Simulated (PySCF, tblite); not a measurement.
# C₉H₁₁B: geometry, infrared bands and NMR shifts

Wanted: the infrared bands and NMR shifts of C₉H₁₁B (`BC/C(C)=C\C#CC#CC`), by calculation.

The runs use tblite 0.8.0 and PySCF 2.14.0, with density-fitted response routines of our own; the level of theory stands in each step. All values are computed, except where a source is named. Atoms count from 0, in the outputs and in this text.

## (1) Starting geometry

21 atoms, charge 0, multiplicity 1; geometry from: force field or distance geometry start.

Bonds of the start (Å): B0–C1 1.58, C1–C2 1.48, C2–C3 1.51, C2–C4 1.31, C4–C5 1.44, C5–C6 1.22, C6–C7 1.43, C7–C8 1.21, C8–C9 1.47, B0–H10 1.17, B0–H11 1.20, C1–H12 1.11, C1–H13 1.11, C3–H14 1.12, C3–H15 1.08, C3–H16 1.11, C4–H17 1.10, C9–H18 1.10, C9–H19 1.13, C9–H20 1.10.

## (2) Optimising the geometry with GFN2-xTB

What the job is given:

```
{"job": {"kind": "relax", "xc": "GFN2-xTB", "basis": "xTB"}, "charge": 0, "multiplicity": 1}
B     -2.917400     0.828900     0.652600
C     -1.888900    -0.372400     0.574700
C     -1.691100    -0.795500    -0.829000
C     -2.873300    -1.270400    -1.636900
C     -0.531000    -0.758700    -1.443400
C      0.629800    -0.298000    -0.735400
C      1.625100     0.075400    -0.140300
C      2.803000     0.490100     0.559300
C      3.788700     0.849000     1.154400
C      4.983900     1.276200     1.900000
H     -2.883500     1.765000    -0.042300
H     -3.620100     0.882600     1.618500
H     -0.933400    -0.091400     1.055500
H     -2.358300    -1.239800     1.085900
H     -3.627000    -1.645800    -0.892600
H     -3.352100    -0.484100    -2.196800
H     -2.615300    -2.163800    -2.246400
H     -0.473600    -1.084100    -2.496000
H      5.408500     2.129900     1.360900
H      5.779700     0.469500     1.892500
H      4.737300     1.454500     2.959000
```

On the command line:

```
$ OMP_NUM_THREADS=1 python probes_run.py task.json out
```

One launch serves the whole session: the jobs run in the order shown.

Log:

```text
step      E/eV     max force
  0    -705.94037    2.609
  1    -706.09761    3.681
  2    -706.24098    1.158
  3    -706.32552    0.649
  4    -706.38187    0.517
  5    -706.39459    1.072
  6    -706.40840    0.514
  7    -706.41875    0.267
  8    -706.43019    0.197
  9    -706.43443    0.162
 10    -706.43830    0.168
 11    -706.44142    0.140
 12    -706.44380    0.090
 13    -706.44502    0.071
 14    -706.44574    0.057
 15    -706.44640    0.060
 16    -706.44712    0.071
 17    -706.44783    0.066
 18    -706.44854    0.061
 19    -706.44930    0.065
 20    -706.45010    0.076
 21    -706.45095    0.087
 22    -706.45188    0.081
 23    -706.45295    0.094
 24    -706.45407    0.083
 25    -706.45498    0.062
 26    -706.45561    0.062
 27    -706.45619    0.074
 28    -706.45700    0.100
 29    -706.45808    0.109
 30    -706.45923    0.092
 31    -706.46034    0.096
 32    -706.46156    0.092
 33    -706.46324    0.134
 34    -706.46562    0.168
 35    -706.46850    0.171
 36    -706.47156    0.137
 37    -706.47446    0.109
 38    -706.47699    0.106
 39    -706.47750    0.158
 40    -706.47891    0.163
 41    -706.48062    0.070
 42    -706.48126    0.057
 43    -706.48224    0.078
 44    -706.48282    0.072
 45    -706.48336    0.048
 46    -706.48369    0.041
 47    -706.48399    0.039
 48    -706.48450    0.054
 49    -706.48506    0.050
 50    -706.48555    0.062
 51    -706.48601    0.047
 52    -706.48660    0.051
 53    -706.48731    0.060
 54    -706.48795    0.066
 55    -706.48839    0.051
 56    -706.48881    0.047
 57    -706.48923    0.044
 58    -706.48974    0.052
 59    -706.49014    0.048
 60    -706.49048    0.037
 61    -706.49074    0.037
 62    -706.49095    0.038
 63    -706.49114    0.034
 64    -706.49134    0.030
 65    -706.49153    0.028
 66    -706.49170    0.036
 67    -706.49184    0.033
 68    -706.49197    0.026
 69    -706.49207    0.025
 70    -706.49218    0.026
 71    -706.49232    0.041
 72    -706.49254    0.051
 73    -706.49283    0.048
 74    -706.49313    0.036
 75    -706.49334    0.029
 76    -706.49352    0.031
 77    -706.49373    0.046
 78    -706.49405    0.056
 79    -706.49439    0.064
 80    -706.49484    0.067
 81    -706.49531    0.047
 82    -706.49591    0.063
 83    -706.49636    0.071
 84    -706.49693    0.059
 85    -706.49722    0.050
 86    -706.49745    0.027
 87    -706.49759    0.025
 88    -706.49773    0.020
 89    -706.49780    0.020
 90    -706.49787    0.017
 91    -706.49793    0.015
 92    -706.49797    0.011
 93    -706.49800    0.011
 94    -706.49802    0.010
 95    -706.49805    0.013
 96    -706.49808    0.012
 97    -706.49810    0.010
 98    -706.49812    0.009
```

Along the way: (not every step is listed)

```tsv
step	energy from step 0 (eV)	largest force (eV/Å)
0	0.0000	2.6087
1	-0.1572	3.6810
2	-0.3006	1.1577
3	-0.3851	0.6491
4	-0.4415	0.5165
5	-0.4542	1.0718
6	-0.4680	0.5138
7	-0.4784	0.2665
8	-0.4898	0.1970
16	-0.5068	0.0708
24	-0.5137	0.0826
32	-0.5212	0.0925
40	-0.5385	0.1626
48	-0.5441	0.0539
56	-0.5484	0.0473
64	-0.5510	0.0303
72	-0.5522	0.0512
80	-0.5545	0.0668
88	-0.5574	0.0205
93	-0.5576	0.0107
94	-0.5576	0.0104
95	-0.5577	0.0132
96	-0.5577	0.0121
97	-0.5577	0.0099
98	-0.5577	0.0087
```

Distances of close pairs at the start and the end, largest changes first:

```tsv
bond	before (Å)	after (Å)	change (Å)
C6–C7	1.431	1.354	-0.077
C9–H19	1.133	1.091	-0.042
C4–C5	1.436	1.401	-0.034
C3–H14	1.124	1.091	-0.033
C8–C9	1.472	1.443	-0.029
C2–C4	1.313	1.340	+0.026
B0–H11	1.196	1.169	-0.026
C3–H16	1.112	1.088	-0.024
```

The final coordinates are the input of the step that follows.

## (3) Vibrational analysis with GFN2-xTB

What the job is given:

```
{"job": {"kind": "ir", "xc": "GFN2-xTB", "basis": "xTB"}, "charge": 0, "multiplicity": 1}
B     -2.770823     0.987975     0.685007
C     -2.026628    -0.389837     0.551835
C     -1.714735    -0.842592    -0.841139
C     -2.875727    -1.343042    -1.639509
C     -0.479323    -0.790200    -1.356286
C      0.647257    -0.341971    -0.653870
C      1.645182     0.029428    -0.071992
C      2.755369     0.447955     0.581284
C      3.748603     0.819174     1.160254
C      4.935171     1.266189     1.848221
H     -2.940357     1.685350    -0.237736
H     -3.148192     1.320813     1.740673
H     -1.089456    -0.289380     1.112696
H     -2.592840    -1.171199     1.069896
H     -3.293242    -2.239310    -1.178108
H     -3.664069    -0.590489    -1.662247
H     -2.584910    -1.583285    -2.659699
H     -0.293464    -1.107106    -2.376474
H      5.338260     2.156097     1.362435
H      5.695116     0.483562     1.833577
H      4.699888     1.508811     2.885412
```

Log:

```text
mode    cm-1     km/mol
  1      -6.2      0.01
  2      40.6      0.35
  3      56.6      1.03
  4      71.7      0.94
  5     118.0      1.69
  6     132.7      0.68
  7     138.3      3.83
  8     155.9      0.76
  9     217.5      2.05
 10     260.5      0.34
 11     263.7      0.71
 12     302.5      4.39
 13     336.0      0.59
 14     370.4      0.02
 15     378.0      0.01
 16     387.4      0.04
 17     438.2      2.83
 18     526.0      1.61
 19     592.5      0.78
 20     689.2      9.28
 21     759.4      8.75
 22     811.7     15.42
 23     859.6    152.52
 24     914.2     39.98
 25     965.5     29.70
 26    1006.4     18.39
 27    1020.3      6.23
 28    1021.7     12.45
 29    1024.6     11.54
 30    1049.0      2.99
 31    1108.1     12.91
 32    1193.4     58.14
 33    1205.3      8.77
 34    1244.5     71.88
 35    1303.7     17.36
 36    1354.0     35.02
 37    1395.4      3.41
 38    1404.3      4.27
 39    1423.1     16.29
 40    1453.9      5.01
 41    1454.2      5.03
 42    1476.9      5.46
 43    1486.1      5.96
 44    1671.2     79.45
 45    2278.6     35.84
 46    2344.7     41.88
 47    2640.9    114.81
 48    2674.7    132.41
 49    2920.5     19.76
 50    2941.6     36.26
 51    2985.3     31.88
 52    2985.5     34.12
 53    2987.1     27.89
 54    2997.4     63.28
 55    3007.3     47.76
 56    3021.9     39.11
 57    3037.1     51.36
```

The strongest bands and the atoms that carry them (share of the mass-weighted mode):

```tsv
cm⁻¹	km/mol	atoms
860	152.5	H10 28 %, B0 23 %, H11 22 %, C1 12 %
1193	58.1	H11 39 %, H10 32 %, B0 17 %
1244	71.9	H13 30 %, C1 28 %, H12 24 %
1671	79.5	C2 52 %, C4 42 %
2641	114.8	H11 54 %, H10 42 %
2675	132.4	H10 51 %, H11 38 %, B0 11 %
2997	63.3	H20 40 %, H19 30 %, H18 27 %
3037	51.4	H16 91 %
```

## (4) Shielding tensors: PBE0/pcSseg-1

Same as in step 3 but for these lines:

```diff
@@ -1,2 +1,2 @@
-{"job": {"kind": "ir", "xc": "GFN2-xTB", "basis": "xTB"}, "charge": 0, "multiplicity": 1}
+{"job": {"kind": "nmr", "xc": "PBE0", "basis": "pcSseg-1"}, "charge": 0, "multiplicity": 1}
 B     -2.770823     0.987975     0.685007
```

Method: GIAO PBE0/pcSseg-1 NMR shielding, non-relativistic, gas phase.

Log:

```text
coarse grid: 17680 points
cycle   1  E = -373.6434232533  dE =  1.363e+00  |g| = 4.485e-01  |ddm| = 4.655e+00
cycle   2  E = -373.6566226453  dE = -1.320e-02  |g| = 3.967e-01  |ddm| = 9.671e-01
cycle   3  E = -373.6949788226  dE = -3.836e-02  |g| = 1.391e-01  |ddm| = 4.894e-01
cycle   4  E = -373.6991806022  dE = -4.202e-03  |g| = 5.482e-02  |ddm| = 1.487e-01
cycle   5  E = -373.6999297806  dE = -7.492e-04  |g| = 9.376e-03  |ddm| = 5.069e-02
cycle   6  E = -373.6999462612  dE = -1.648e-05  |g| = 4.796e-03  |ddm| = 1.174e-02
cycle   7  E = -373.6999513725  dE = -5.111e-06  |g| = 2.010e-03  |ddm| = 5.752e-03
final grid: 171176 points
cycle   8  E = -373.7609697331  dE = -4.134e-05  |g| = 9.252e-03  |ddm| = 1.139e-01
cycle   9  E = -373.7609364971  dE =  3.324e-05  |g| = 1.440e-02  |ddm| = 2.257e-02
cycle  10  E = -373.7609881916  dE = -5.169e-05  |g| = 4.202e-03  |ddm| = 1.512e-02
cycle  11  E = -373.7609929123  dE = -4.721e-06  |g| = 3.397e-04  |ddm| = 3.599e-03
cycle  12  E = -373.7609929318  dE = -1.944e-08  |g| = 2.129e-04  |ddm| = 5.682e-04
cycle  13  E = -373.7609929430  dE = -1.125e-08  |g| = 7.776e-05  |ddm| = 2.417e-04
cycle  14  E = -373.7609929444  dE = -1.353e-09  |g| = 2.752e-05  |ddm| = 7.832e-05
cycle  15  E = -373.7609929446  dE = -1.802e-10  |g| = 7.026e-06  |ddm| = 2.897e-05
converged SCF energy = -373.7609929446

GIAO shielding tensors (ppm)
atom      isotropic    diamagn.    paramagn.     s11        s22        s33       span
  0 B        7.356     193.147    -185.791    -71.030    -35.011    128.110    199.141
  1 C      140.348     252.845    -112.497    115.799    145.048    160.197     44.398
  2 C       16.716     264.425    -247.709   -114.295      3.518    160.926    275.220
  3 C      158.221     245.692     -87.471    143.367    145.566    185.731     42.364
  4 C       78.932     263.536    -184.605     -8.858    106.451    139.202    148.060
  5 C      109.367     256.974    -147.608     11.164     18.352    298.585    287.420
  6 C       98.132     253.895    -155.763     30.940     52.736    210.720    179.780
  7 C      114.613     251.732    -137.119     33.233     35.038    275.568    242.335
  8 C       98.621     272.969    -174.348     16.750     21.368    257.745    240.996
  9 C      180.786     254.733     -73.946    172.433    172.668    197.259     24.826
 10 H       23.744      30.663      -6.919     14.363     28.368     28.501     14.138
 11 H       23.632      30.167      -6.535     15.920     26.666     28.309     12.389
 12 H       28.196      33.546      -5.350     21.949     30.128     32.510     10.561
 13 H       29.081      31.336      -2.255     24.568     29.057     33.617      9.049
 14 H       29.775      27.418       2.358     26.137     27.929     35.260      9.123
 15 H       29.768      27.930       1.838     26.138     28.096     35.070      8.932
 16 H       29.744      28.932       0.812     25.978     28.710     34.545      8.567
 17 H       26.109      33.886      -7.776     22.330     26.802     29.196      6.866
 18 H       29.497      27.876       1.621     24.358     27.732     36.402     12.044
 19 H       29.505      26.842       2.662     24.370     27.692     36.452     12.081
 20 H       29.533      30.117      -0.585     24.387     27.899     36.311     11.924
```

Run time: 1.7 min. Hardware: 1 thread of Arm Neoverse N1, shared host; peak memory 1 GiB.

Shifts follow as δ = σ(reference) − σ, with reference shieldings (ppm) from runs at the same level and on the same kind of geometry: 1H TMS 31.72, 13C TMS 186.9, 11B BF3·OEt2 100.1. The references are single molecules in the gas phase. Atoms listed in one row are averaged.

```tsv
atoms	environment	σ (ppm)	δ (ppm)	δ scaled to CDCl3
C2	fully substituted alkene carbon	16.7	170.2	164.2
C4	alkene CH	78.9	108.0	103.5
C6	alkyne carbon	98.1	88.8	84.7
C8	alkyne carbon	98.6	88.3	84.3
C5	alkyne carbon	109.4	77.6	73.8
C7	alkyne carbon	114.6	72.3	68.7
C1	allylic sp3 CH2 bonded to B	140.3	46.6	43.5
C3	allylic methyl carbon	158.2	28.7	26.1
C9	propargylic methyl carbon	180.8	6.1	4.1
H10, H11	hydrogen on a boron bonded to C	23.69	8.03	–
H17	hydrogen on an alkene CH	26.11	5.61	5.39
H12, H13	hydrogen on an allylic sp3 CH2 bonded to B	28.64	3.08	3.01
H18, H19, H20	hydrogen on a propargylic methyl carbon	29.51	2.21	2.18
H14, H15, H16	hydrogen on an allylic methyl carbon	29.76	1.95	1.95
B0	boron bonded to C, 2 H	7.4	92.7	–
```

The scaled column applies a straight-line fit of computed shieldings to shifts measured in CDCl3 (root-mean-square error 0.16 ppm for H, 1.9 ppm for C).

The run also stored atomic charges by several schemes (e):

```tsv
atoms	Mulliken	IAO	Hirshfeld	ESP fit
B0	0.21	0.09	0.17	0.47
C1	-0.37	-0.42	-0.14	-0.29
C2	-0.35	0.07	0.04	0.33
C3	-0.15	-0.42	-0.11	-0.55
C4	-0.14	-0.21	-0.07	-0.42
C5	-0.03	-0.03	-0.03	-0.10
C6	0.04	-0.07	-0.06	0.19
C7	0.07	-0.07	-0.07	-0.44
C8	-0.35	-0.01	-0.02	0.30
C9	-0.20	-0.43	-0.09	-0.57
```

Mayer bond orders: B0–C1 0.98, C1–C2 1.07, C2–C3 1.07, C2–C4 1.77, C4–C5 1.20, C5–C6 2.03, C6–C7 1.04, C7–C8 2.18, C8–C9 1.24.

## (5) What came out

```
                                                              quantity                                                      value
                             strongest single infrared mode (GFN2-xTB)                                       860 cm⁻¹, 153 km/mol
                                          zero-point energy (GFN2-xTB)                                             101.4 kcal/mol
                                13C shifts against TMS (PBE0/pcSseg-1)  170.2, 108.0, 88.8, 88.3, 77.6, 72.3, 46.6, 28.7, 6.1 ppm
1H shifts against TMS (PBE0/pcSseg-1, means over atoms taken as alike)                           8.03, 5.61, 3.08, 2.21, 1.95 ppm
                           11B shifts against BF3·OEt2 (PBE0/pcSseg-1)                                                   92.7 ppm
```

What this shows: Relaxing lowered the energy by 0.558 eV in 98 steps; the close pair that moved most is C6–C7, from 1.431 to 1.354 Å. The lowest mode is slightly imaginary (6i cm⁻¹), a soft motion within the noise of the Hessian, so the minimum is not strictly shown. The strongest single mode, at 860 cm⁻¹, moves mainly H10, B0 and H11. GFN2-xTB is a fitted tight-binding method: band positions and strengths are rough. Its intensities can rank the bands wrongly.
